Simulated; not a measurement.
# Li3C2: a trial structure relaxed, part 3 of 3

Aim: relax Li3C2 from this start, anti-tetradymite type (R-3m, No. 166), and see where it ends.

DFT PBE, scalar-relativistic, plane waves, PAW. The steps go on from the part before.

**5. Relaxing cell and atoms**

File input.yaml:

```yaml
crystal:
  lattice:
    - [1.2270526417, 0.708439173, 9.340157675]
    - [-1.2270526417, 0.708439173, 9.340157675]
    - [0.0, -1.416878346, 9.340157675]
  atoms:
    - { symbol: Li, position: [0.0, 0.0, 0.0] }
    - { symbol: Li, position: [0.2171191345, 0.2171191345, 0.2171191345] }
    - { symbol: Li, position: [0.7828808655, 0.7828808655, 0.7828808655] }
    - { symbol: C, position: [0.3942106545, 0.3942106545, 0.3942106545] }
    - { symbol: C, position: [0.6057893455, 0.6057893455, 0.6057893455] }
basis:
  ecutwfc: 420
kpoints:
  mp_grid: { grid: [18, 18, 18] }
hamiltonian:
  xc: pbe
scf:
  occupations: { method: gaussian, width: 0.1 }
output:
  forces: true
  stress: true
  eigenvalues: true
  write_density: true
  write_potential: true
  elf: true
  volumetric_format: npy
relax:
  adjacent_minimum: "off"
  f_tol: 0.01
  max_steps: 80
  cell: { stress_tol: 0.05 }
```

Launch:

```bash
$ dft run input.yaml --threads 1 --pin off --max-ram 2560MiB --backend cpu --events-out ev --progress --plain --runs-dir out
```

The program printed:

```text
Warning: RAYON_NUM_THREADS=1 ignored (pool sized by the plan → 1); use --threads N
basis.fft_grid_basis auto: the FFT boxes are laid along the combinations [[1, -1, 0], [0, 1, 0], [0, -1, 1]] of the cell's own vectors, 2.454, 9.447 and 2.454 Å long. The dense box has 18×64×18 points. Along the cell's own vectors, as sized, it would have 64×64×64, 12.64 times as many. Of the 12 symmetry operations that the crystal satisfies within crystal.symmetry.tolerance (time reversal apart; of a slab, those that keep its plane) the dense box along the cell's own vectors carries 12, and the one as laid loses 8 of those. basis.fft_grid_basis: typed keeps the cell's own vectors: state it where this run's energies or levels are differenced outside the engine with another run's, or held beside a run that keeps those vectors. Those combinations have planes normal to reciprocal vector 3, as the cell's own vectors have. Each planar average written beside output.write_density, output.write_potential has a row for each plane of the box: 18. The volumetric files lie along those combinations, not along the cell's own vectors: a cube or XSF file states them, and fields.json those of NumPy files.
Engine: dft, aarch64-unknown-linux-gnu
Pseudopotentials: kind: paw
Pseudopotential: Li, paw, valence charge 3, recommended cutoff 420 eV (normal), Li.paw
Pseudopotential: C, paw, valence charge 4, recommended cutoff 420 eV (normal), C.paw
Functional definition: PBE
  parameter kappa = 0.804
  parameter beta = 0.06672455060314922
  exchange = pbe_x(kappa = kappa, mu = beta*pi^2/3)
  correlation = pbe_c(beta = beta)
Crystal: 5 atoms, lattice volume = 48.716 Å³
Basis set: ecut = 420 eV, 925 PW (Γ), FFT grids on a1−a2, a2, −a2+a3, exchange–correlation on 36×128×36 points (8 copies of the dense FFT grid, shifted against one another)
Bands: 14, of which v1, the nominal top of the filled ones, is band 9 counted from 1 (8 counted from 0)
Symmetry: 12 space group operations
Space group: R-3m (ITA 166), of the structure as read, at distance tolerance 3.7e-5 Å
k-points: 580 of 5832
Non-local potential: Li, projectors of the file, l = 0: 3, l = 1: 2, l = 2: 1
Non-local potential: C, projectors of the file, l = 0: 2, l = 1: 2, l = 2: 1
PAW form: soft (Blöchl's): semilocal exchange-correlation on the pseudo side does not see the compensation charge
PAW one-centre angular grid: Li, 110 points (default); XC on 64 Gauss nodes
PAW one-centre angular grid: C, 110 points (default); XC on 64 Gauss nodes
Initial density: superposition of atomic densities (neutral atoms: chi_scale 0, normalization atom), corrected by the library's trained network
Initial wavefunctions: pseudopotential atomic-orbital guess
Functional: x = pbe(κ = 0.804, μ = 0.2195149727645171), c = pbe(β = 0.06672455060314922)
SCF iter   1: F=—  HF=-1109.494166 eV  |F-HF|=—  |Δ(HF+E_count)|=         —  Δρ=5.44e-3  dr2=8.25e-2  ethr=1.77e-3  ⟨swp⟩=4.9  Hψ=38991  notcnv=0
preconditioner: auto → none  [metal: Δε(μ)=0.002 eV  Ē_g=8.716 eV  σ=0.100 eV  W_gap=0.01  n_scr=6 (ndim 8)  ℏωp=17.6 eV  f_vac=0.000  D(μ)=2.87/eV (n_scr^D=32)  sad-step TF]
SCF iter   2: F=—  HF=-1109.490073 eV  |F-HF|=—  |Δ(HF+E_count)|=   4.09e-3  Δρ=3.76e-3  dr2=4.67e-2  ethr=4.85e-4  ⟨swp⟩=1.0  Hψ=12760  notcnv=0
SCF iter   3: F=—  HF=-1109.486487 eV  |F-HF|=—  |Δ(HF+E_count)|=   3.59e-3  Δρ=1.28e-3  dr2=9.89e-3  ethr=2.75e-4  ⟨swp⟩=1.4  Hψ=7880  notcnv=0
SCF iter   4: F=—  HF=-1109.485334 eV  |F-HF|=—  |Δ(HF+E_count)|=   1.15e-3  Δρ=3.78e-4  dr2=1.09e-4  ethr=5.82e-5  ⟨swp⟩=1.0  Hψ=7621  notcnv=0
SCF iter   5: F=—  HF=-1109.485326 eV  |F-HF|=—  |Δ(HF+E_count)|=   7.88e-6  Δρ=1.16e-4  dr2=1.21e-5  ethr=6.40e-7  ⟨swp⟩=2.0  Hψ=9937  notcnv=0
SCF iter   6: F=—  HF=-1109.485315 eV  |F-HF|=—  |Δ(HF+E_count)|=   1.13e-5  Δρ=3.56e-5  dr2=5.87e-7  ethr=7.13e-8  ⟨swp⟩=2.0  Hψ=9754  notcnv=0
SCF iter   7: F=-1109.485315 eV  HF=-1109.485315 eV  |F-HF|=2.79e-8  |Δ(HF+E_count)|=   2.98e-9  Δρ=9.05e-6  dr2=5.45e-8  ethr=5.88e-10  ⟨swp⟩=9.8  Hψ=43693  notcnv=0
SCF 1 converged in 7 iterations: F = -1109.485315 eV  dr2 = 5.45e-8
relax step   1: F+E_penalty+E_count = -1109.48531491 eV  Δ(F+E_penalty+E_count) = +0.000e0 eV  max|allowed force component| = 5.813e-2 eV/Å  Δτ_max = 0.0000 Å  P = +0.886 GPa  Ω = 48.716 Å³  (7 SCF iters, dr2 threshold 1.00e-7 eV, accepted)
Crystal: 5 atoms, lattice volume = 49.371 Å³
Initial density: handed on by an earlier stage of this run
Initial wavefunctions: those handed on with the density
iter 1 solved again at ethr=3.49e-4 eV; its pass at ethr=3.10e-3 eV (dr2=5.94e-2 eV) is discarded
SCF iter   1: F=—  HF=-1109.496880 eV  |F-HF|=—  |Δ(HF+E_count)|=         —  Δρ=4.11e-3  dr2=5.83e-2  ethr=3.49e-4  ⟨swp⟩=1.0  Hψ=45044  notcnv=0
preconditioner: auto → none  [metal: Δε(μ)=0.005 eV  Ē_g=8.663 eV  σ=0.100 eV  W_gap=0.03  n_scr=6 (ndim 8)  ℏωp=17.5 eV  f_vac=0.000  D(μ)=2.81/eV (n_scr^D=32)]
SCF iter   2: F=—  HF=-1109.499669 eV  |F-HF|=—  |Δ(HF+E_count)|=   2.79e-3  Δρ=3.71e-3  dr2=8.81e-2  ethr=3.43e-4  ⟨swp⟩=2.1  Hψ=11045  notcnv=0  defer=2
SCF iter   3: F=—  HF=-1109.490547 eV  |F-HF|=—  |Δ(HF+E_count)|=   9.12e-3  Δρ=1.14e-3  dr2=1.72e-3  ethr=3.43e-4  ⟨swp⟩=1.3  Hψ=9336  notcnv=0  defer=2
SCF iter   4: F=—  HF=-1109.490440 eV  |F-HF|=—  |Δ(HF+E_count)|=   1.07e-4  Δρ=3.82e-4  dr2=2.88e-5  ethr=1.01e-5  ⟨swp⟩=1.3  Hψ=8812  notcnv=0  defer=2
SCF iter   5: F=—  HF=-1109.490426 eV  |F-HF|=—  |Δ(HF+E_count)|=   1.43e-5  Δρ=6.47e-5  dr2=4.77e-6  ethr=1.70e-7  ⟨swp⟩=2.0  Hψ=9321  notcnv=0  defer=2
SCF iter   6: F=-1109.490425 eV  HF=-1109.490425 eV  |F-HF|=1.16e-8  |Δ(HF+E_count)|=   2.02e-7  Δρ=9.70e-6  dr2=1.46e-8  ethr=2.94e-9  ⟨swp⟩=6.7  Hψ=41491  notcnv=0
SCF 2 converged in 6 iterations: F = -1109.490425 eV  dr2 = 1.46e-8
relax step   2: F+E_penalty+E_count = -1109.49042546 eV  Δ(F+E_penalty+E_count) = -5.111e-3 eV  max|allowed force component| = 1.250e-2 eV/Å  Δτ_max = 0.0176 Å  P = +0.495 GPa  Ω = 49.371 Å³  energy of the carried Pulay correction = -7.145e-4 eV  (6 SCF iters, dr2 threshold 5.00e-7 eV, accepted)
Crystal: 5 atoms, lattice volume = 49.522 Å³
Basis set: ecut = 420 eV, 937 PW (Γ), FFT grids on a1−a2, a2, −a2+a3, exchange–correlation on 36×128×36 points (8 copies of the dense FFT grid, shifted against one another)
iter 1 solved again at ethr=5.27e-5 eV; its pass at ethr=3.10e-3 eV (dr2=8.96e-3 eV) is discarded
SCF iter   1: F=—  HF=-1109.491876 eV  |F-HF|=—  |Δ(HF+E_count)|=         —  Δρ=2.96e-3  dr2=9.15e-3  ethr=5.27e-5  ⟨swp⟩=1.0  Hψ=49943  notcnv=0
preconditioner: auto → none  [metal: Δε(μ)=0.000 eV  Ē_g=8.586 eV  σ=0.100 eV  W_gap=0.00  n_scr=6 (ndim 8)  ℏωp=17.5 eV  f_vac=0.000  D(μ)=2.84/eV (n_scr^D=32)]
SCF iter   2: F=—  HF=-1109.491531 eV  |F-HF|=—  |Δ(HF+E_count)|=   3.46e-4  Δρ=1.39e-3  dr2=8.81e-3  ethr=5.27e-5  ⟨swp⟩=1.3  Hψ=8311  notcnv=0
SCF iter   3: F=—  HF=-1109.490686 eV  |F-HF|=—  |Δ(HF+E_count)|=   8.44e-4  Δρ=9.20e-4  dr2=6.83e-4  ethr=5.18e-5  ⟨swp⟩=1.0  Hψ=8120  notcnv=0
SCF iter   4: F=—  HF=-1109.490650 eV  |F-HF|=—  |Δ(HF+E_count)|=   3.67e-5  Δρ=3.98e-4  dr2=2.97e-5  ethr=4.02e-6  ⟨swp⟩=1.0  Hψ=8120  notcnv=0
SCF iter   5: F=—  HF=-1109.490653 eV  |F-HF|=—  |Δ(HF+E_count)|=   3.09e-6  Δρ=6.89e-5  dr2=7.25e-7  ethr=1.75e-7  ⟨swp⟩=1.0  Hψ=8140  notcnv=0
SCF iter   6: F=-1109.490653 eV  HF=-1109.490653 eV  |F-HF|=4.26e-10  |Δ(HF+E_count)|=   5.02e-7  Δρ=4.79e-6  dr2=8.44e-9  ethr=2.94e-9  ⟨swp⟩=6.9  Hψ=42136  notcnv=0
SCF 3 converged in 6 iterations: F = -1109.490653 eV  dr2 = 8.44e-9
relax step   3: F+E_penalty+E_count = -1109.49065320 eV  Δ(F+E_penalty+E_count) = -2.277e-4 eV  max|allowed force component| = 2.699e-2 eV/Å  Δτ_max = 0.0193 Å  P = +0.170 GPa  Ω = 49.522 Å³  energy of the carried Pulay correction = -8.773e-4 eV  (6 SCF iters, dr2 threshold 5.00e-7 eV, accepted)
[... 10 lines left out ...]
relax step   4: F+E_penalty+E_count = -1109.49102424 eV  Δ(F+E_penalty+E_count) = -3.710e-4 eV  max|allowed force component| = 2.760e-2 eV/Å  Δτ_max = 0.0147 Å  P = -0.228 GPa  Ω = 49.953 Å³  energy of the carried Pulay correction = -1.341e-3 eV  (6 SCF iters, dr2 threshold 5.00e-7 eV, accepted)
[... 11 lines left out ...]
relax step   5: F+E_penalty+E_count = -1109.49131536 eV  Δ(F+E_penalty+E_count) = -2.911e-4 eV  max|allowed force component| = 9.029e-3 eV/Å  Δτ_max = 0.0039 Å  P = +0.007 GPa  Ω = 49.855 Å³  energy of the carried Pulay correction = -1.236e-3 eV  (6 SCF iters, dr2 threshold 3.64e-7 eV, accepted)
[... 10 lines left out ...]
relax step   6: F+E_penalty+E_count = -1109.49239771 eV  Δ(F+E_penalty+E_count) = -1.082e-3 eV  max|allowed force component| = 8.932e-3 eV/Å  Δτ_max = 0.0000 Å  P = +0.033 GPa  Ω = 49.855 Å³  stress off target by 8.02e-2 GPa  SCF on the basis re-selected at this cell (its energy is not comparable with the rows above)  (6 SCF iters)
[... 12 lines left out ...]
relax step   7: F+E_penalty+E_count = -1109.49237987 eV  Δ(F+E_penalty+E_count) = +1.784e-5 eV  max|allowed force component| = 2.297e-4 eV/Å  Δτ_max = 0.0012 Å  P = +0.001 GPa  Ω = 49.877 Å³  energy of the carried Pulay correction = -3.332e-5 eV  (6 SCF iters, accepted)
iter 1 solved again at ethr=6.28e-7 eV; its pass at ethr=3.10e-3 eV (dr2=1.07e-4 eV) is discarded
SCF iter   1: F=—  HF=-1109.492443 eV  |F-HF|=—  |Δ(HF+E_count)|=         —  Δρ=3.04e-6  dr2=2.54e-9  ethr=6.28e-7  ⟨swp⟩=2.0  Hψ=55027  notcnv=0
eigensolver tolerance schedule: the retry pair's looser diagonalisation over-reported the residual by 42027.47 of it (diagonalisation noise at an unbounded share of the residual, at the tolerance the schedule requests for it); recorded, not acted on — ethr = c·dr2/N_el stays at c = 1.0e-1
SCF iter   2: F=—  HF=-1109.492420 eV  |F-HF|=—  |Δ(HF+E_count)|=   2.30e-5  Δρ=2.06e-6  dr2=1.17e-8  ethr=1.49e-11  ⟨swp⟩=2.9  Hψ=15034  notcnv=0
SCF iter   3: F=—  HF=-1109.492420 eV  |F-HF|=—  |Δ(HF+E_count)|=  8.84e-10  Δρ=1.30e-6  dr2=2.31e-10  ethr=1.49e-11  ⟨swp⟩=1.7  Hψ=9111  notcnv=0
SCF iter   4: F=—  HF=-1109.492420 eV  |F-HF|=—  |Δ(HF+E_count)|=  4.43e-10  Δρ=7.22e-7  dr2=1.24e-10  ethr=1.36e-12  ⟨swp⟩=2.5  Hψ=13214  notcnv=0
iter 5 did not close the SCF: its close was put off for the readings that it lacked (scf_convergence_deferred on its scf_iter line)
SCF iter   5: F=-1109.492420 eV  HF=-1109.492420 eV  |F-HF|=1.23e-11  |Δ(HF+E_count)|=  2.15e-10  Δρ=8.76e-8  dr2=1.50e-11  ethr=1.00e-12  ⟨swp⟩=2.8  Hψ=12755  notcnv=0
SCF iter   6: F=-1109.492420 eV  HF=-1109.492420 eV  |F-HF|=1.14e-12  |Δ(HF+E_count)|=  1.82e-12  Δρ=2.18e-8  dr2=8.68e-13  ethr=1.00e-12  ⟨swp⟩=3.0  Hψ=26861  notcnv=0
SCF 8 converged in 6 iterations: F = -1109.492420 eV  dr2 = 8.68e-13
relax step   8: F+E_penalty+E_count = -1109.49241976 eV  Δ(F+E_penalty+E_count) = -3.990e-5 eV  max|allowed force component| = 2.307e-4 eV/Å  Δτ_max = 0.0000 Å  P = +0.002 GPa  Ω = 49.877 Å³  stress off target by 4.33e-3 GPa  SCF on the basis re-selected at this cell (its energy is not comparable with the rows above)  (6 SCF iters)
basis re-selected at this cell: Δ(F+E_penalty+E_count) = -3.990e-5 eV, ΔP = +0.001 GPa vs the last step (what re-selecting the basis moved, of the pressure what is left beyond the Pulay correction that the steps carried, after the strain that the cell walked since its last selection, with what the two solves' SCF thresholds leave and, on support functions, any second-order correction that the steps lacked; it is no measure of the basis error at this ecutwfc). This SCF's stress stands 4.33e-3 GPa from its target on what of the cell is left free (relax.cell.stress_tol is 5.00e-2 GPa) and its largest allowed force component is 2.31e-4 eV/Å (relax.f_tol is 1.00e-2 eV/Å): within both
SCF converged after 6 iterations
Free energy (F): -1109.492420 eV
Harris-Foulkes:  -1109.492420 eV  (|F-HF|=1.14e-12)
Internal energy: -1109.478181 eV  (E = F + TS)
E sigma→0 (E₀):  -1109.485300 eV
Entropy (-TS):   -0.014239 eV (-2.848 meV/atom)
Fermi energy:    4.094367 eV
--- Per-component energies (eV) ---
  E_band       = -246.359188
  E_kinetic    = 226.815749
  E_local      = -621.794189  (includes V_loc(G=0)·N_el)
  E_nonlocal   = -42.921127
  E_hartree    = 197.470718
  E_xc         = -124.806104
  E_vxc        = -155.904335  (∫ρ·V_xc dr)
  E_paw        = -258.634103  (= ΣΔE_a)
  E_vpaw       = -47.496773  (= ΣTr[D̂ρ^β])
  E_aug_tail   = 0.000032  (compensation charges beyond the density's cutoff)
  E_ewald      = -485.609157
  E_smearing   = -0.014239  (= −TS)
  E_closure    = 0.000000  (closes the sum)
  Σ components = -1109.492420   (vs F -1109.492420, Δ=0.00e0)
--- Forces (eV/Å), atoms counted from 1 ---
  atom   1  Li     0.00000000     0.00000000     0.00000000
  atom   2  Li     0.00000000     0.00000000    -0.00013460
  atom   3  Li     0.00000000    -0.00000000     0.00013460
  atom   4  C      0.00000000     0.00000000    -0.00023065
  atom   5  C      0.00000000    -0.00000000     0.00023065
  max |Σ_I F_I| component: 5.42e-20 eV/Å
--- Stress (GPa, compression-positive) ---
        0.000139      -0.000000      -0.000000
       -0.000000       0.000139      -0.000000
       -0.000000      -0.000000       0.004330
  P = ⅓ Tr σ = 0.0015 GPa (0.015 kbar)
--- Band table (eV; the first three rows and the last of 580) ---
  k-point 0: bands = ["-40.9473", "-40.9408", "-40.0008", "-7.9778", "-7.8886", "0.3025", "1.4497", "2.1146", "9.0020", "9.5272", "9.5272", "9.5435", "9.5435", "12.2670"]
  k-point 1: bands = ["-40.9439", "-40.9374", "-39.9973", "-7.9041", "-7.8122", "0.3552", "1.5059", "2.2003", "9.0141", "9.2785", "9.2906", "9.4386", "9.4708", "12.2819"]
  k-point 2: bands = ["-40.9339", "-40.9278", "-39.9875", "-7.6835", "-7.5835", "0.5117", "1.6733", "2.4554", "8.4496", "8.5613", "9.2031", "9.2071", "9.2599", "12.3225"]
  k-point 579: bands = ["-40.9473", "-40.9408", "-40.0008", "-7.9774", "-7.8892", "0.5713", "0.8421", "2.5445", "8.5253", "9.5276", "9.5276", "9.5432", "9.5432", "13.4683"]
--- Relaxed structure (6 steps of the walk, 6 accepted, 2 SCFs on fresh bases) ---
  F+E_penalty+E_count = -1109.49241976 eV   max|allowed force component| = 2.307e-4 eV/Å   (the final SCF, on the basis selected at the relaxed cell)
  cell:  # Å, volume = 49.8767 Å³
    - [1.2435928150782687, 0.7179886465477262, 9.310023976891918]
    - [-1.2435928150782687, 0.7179886465477262, 9.310023976891918]
    - [6.561913907832397e-33, -1.4359772930954489, 9.310023976891918]
  atoms:
    - { symbol: Li, position: [-2.4763657264872647e-20, -2.4763657264872773e-20, -2.476365726487397e-20] }
    - { symbol: Li, position: [0.21774065303354415, 0.21774065303354415, 0.2177406530335442] }
    - { symbol: Li, position: [0.7822593469664558, 0.7822593469664558, 0.7822593469664558] }
    - { symbol: C, position: [0.3938331958879564, 0.3938331958879564, 0.39383319588795657] }
    - { symbol: C, position: [0.6061668041120434, 0.6061668041120434, 0.6061668041120436] }
```

Run time: 3 min. Hardware: 1 thread of Arm Neoverse V2, shared host; peak memory 0.64 GiB.

Step by step:

| step | E - E(step 1) (eV/cell) | largest force component (eV/Å) | pressure (GPa) | volume (Å³) |
| --- | --- | --- | --- | --- |
| 1 | 0.0000 | 0.0581 | 0.89 | 48.72 |
| 2 | -0.0051 | 0.0125 | 0.50 | 49.37 |
| 3 | -0.0053 | 0.0270 | 0.17 | 49.52 |
| 4 | -0.0057 | 0.0276 | -0.23 | 49.95 |
| 5 | -0.0060 | 0.0090 | 0.01 | 49.86 |
| 6 | -0.0071 | 0.0089 | 0.03 | 49.86 |
| 7 | -0.0071 | 0.0002 | 0.00 | 49.88 |
| 8 | -0.0071 | 0.0002 | 0.00 | 49.88 |

Step 1 is the start. Steps 6, 8 each repeat the geometry before them on a plane-wave basis chosen anew, so the energy can jump there without any move.

Lengths and angles in the start's conventional setting:

|  | before | after | change |
| --- | --- | --- | --- |
| a (Å) | 2.454 | 2.487 | +1.3 % |
| b (Å) | 2.454 | 2.487 | +1.3 % |
| c (Å) | 28.020 | 27.930 | -0.3 % |
| volume (Å³/atom) | 9.74 | 9.98 | +2.4 % |
| shortest distance (Å) | 2.100 | 2.105 | +0.2 % |
| space group (0.01 Å) | R-3m | R-3m | same |

Forces and stress were held to the start's 12 operations: a distortion of lower symmetry was not tested.

The maps below are laid out on this run's own conventional cell (a, b, c = 2.487, 2.487, 27.930 Å).

Density in a lattice plane of the grid's cell (edges 2.49 and 27.93 Å, at 0.000 of the third edge), which holds Li and C.

Values in e/Å³, 12 rows by 6 columns:
```
0.14 0.18 0.30 0.39 0.30 0.18
0.06 0.06 0.06 0.06 0.06 0.06
0.14 0.18 0.30 0.38 0.30 0.18
0.08 0.08 0.09 0.11 0.09 0.08
1.18 0.76 0.30 0.17 0.30 0.76
0.06 0.06 0.06 0.06 0.06 0.06
1.18 0.76 0.30 0.17 0.30 0.76
0.08 0.08 0.09 0.11 0.09 0.08
0.14 0.18 0.30 0.38 0.30 0.18
0.06 0.06 0.06 0.06 0.06 0.06
0.14 0.18 0.30 0.39 0.30 0.18
9.48 2.21 0.09 0.08 0.09 2.21
```
Columns run along the first of these edges and rows up along the second, over one cell in 6 and 12 even steps from the bottom left corner. Atoms in the plane (fractional): Li at (0.00, 0.00), Li at (1.00, 0.22), Li at (1.00, 0.78), C at (1.00, 0.39), C at (1.00, 0.61).

ELF in the same plane.

Values, 12 rows by 6 columns:
```
0.18 0.29 0.61 0.75 0.61 0.29
0.57 0.59 0.62 0.63 0.62 0.59
0.08 0.19 0.61 0.76 0.61 0.19
0.20 0.10 0.02 0.01 0.02 0.10
0.94 0.91 0.61 0.21 0.61 0.91
0.68 0.66 0.62 0.60 0.62 0.66
0.94 0.91 0.61 0.21 0.61 0.91
0.20 0.10 0.02 0.01 0.02 0.10
0.08 0.19 0.61 0.76 0.61 0.19
0.57 0.59 0.62 0.63 0.62 0.59
0.18 0.29 0.61 0.75 0.61 0.29
0.96 0.76 0.02 0.10 0.02 0.76
```
Columns run along the first of these edges and rows up along the second, over one cell in 6 and 12 even steps from the bottom left corner. Atoms in the plane (fractional): Li at (0.00, 0.00), Li at (1.00, 0.22), Li at (1.00, 0.78), C at (1.00, 0.39), C at (1.00, 0.61).

Both are smooth fields of the valence electrons: close to the nuclei they are not physical.

Maxima of ELF outside the ion cores: 0.95 beside C, off the lines to its neighbours, 0.8 Å from C; 0.68 between the atoms, 2.0 Å from Li.

**6. Results**

This closing draws on all 3 parts. Changes of volume or cell count from the first structure of part 1.

Formation energies count from the elements, computed with the same settings in runs not shown here.

| quantity | value |
| --- | --- |
| cell (conventional) | a = 2.487 Å, b = 2.487 Å, c = 27.930 Å, α = 90.00°, β = 90.00°, γ = 120.00° |
| space group | R-3m (No. 166) |
| volume | 9.98 Å³/atom |
| gap on the mesh | none (metal) |
| formation energy from the elements | +1.292 eV/atom |

**Reading.** The space group stayed R-3m, and from the first guess the volume went from 10.45 to 9.98 Å³/atom. The formation energy of +1.29 eV/atom is positive, so the elements lie lower than this structure; another structure of the compound can lie lower.
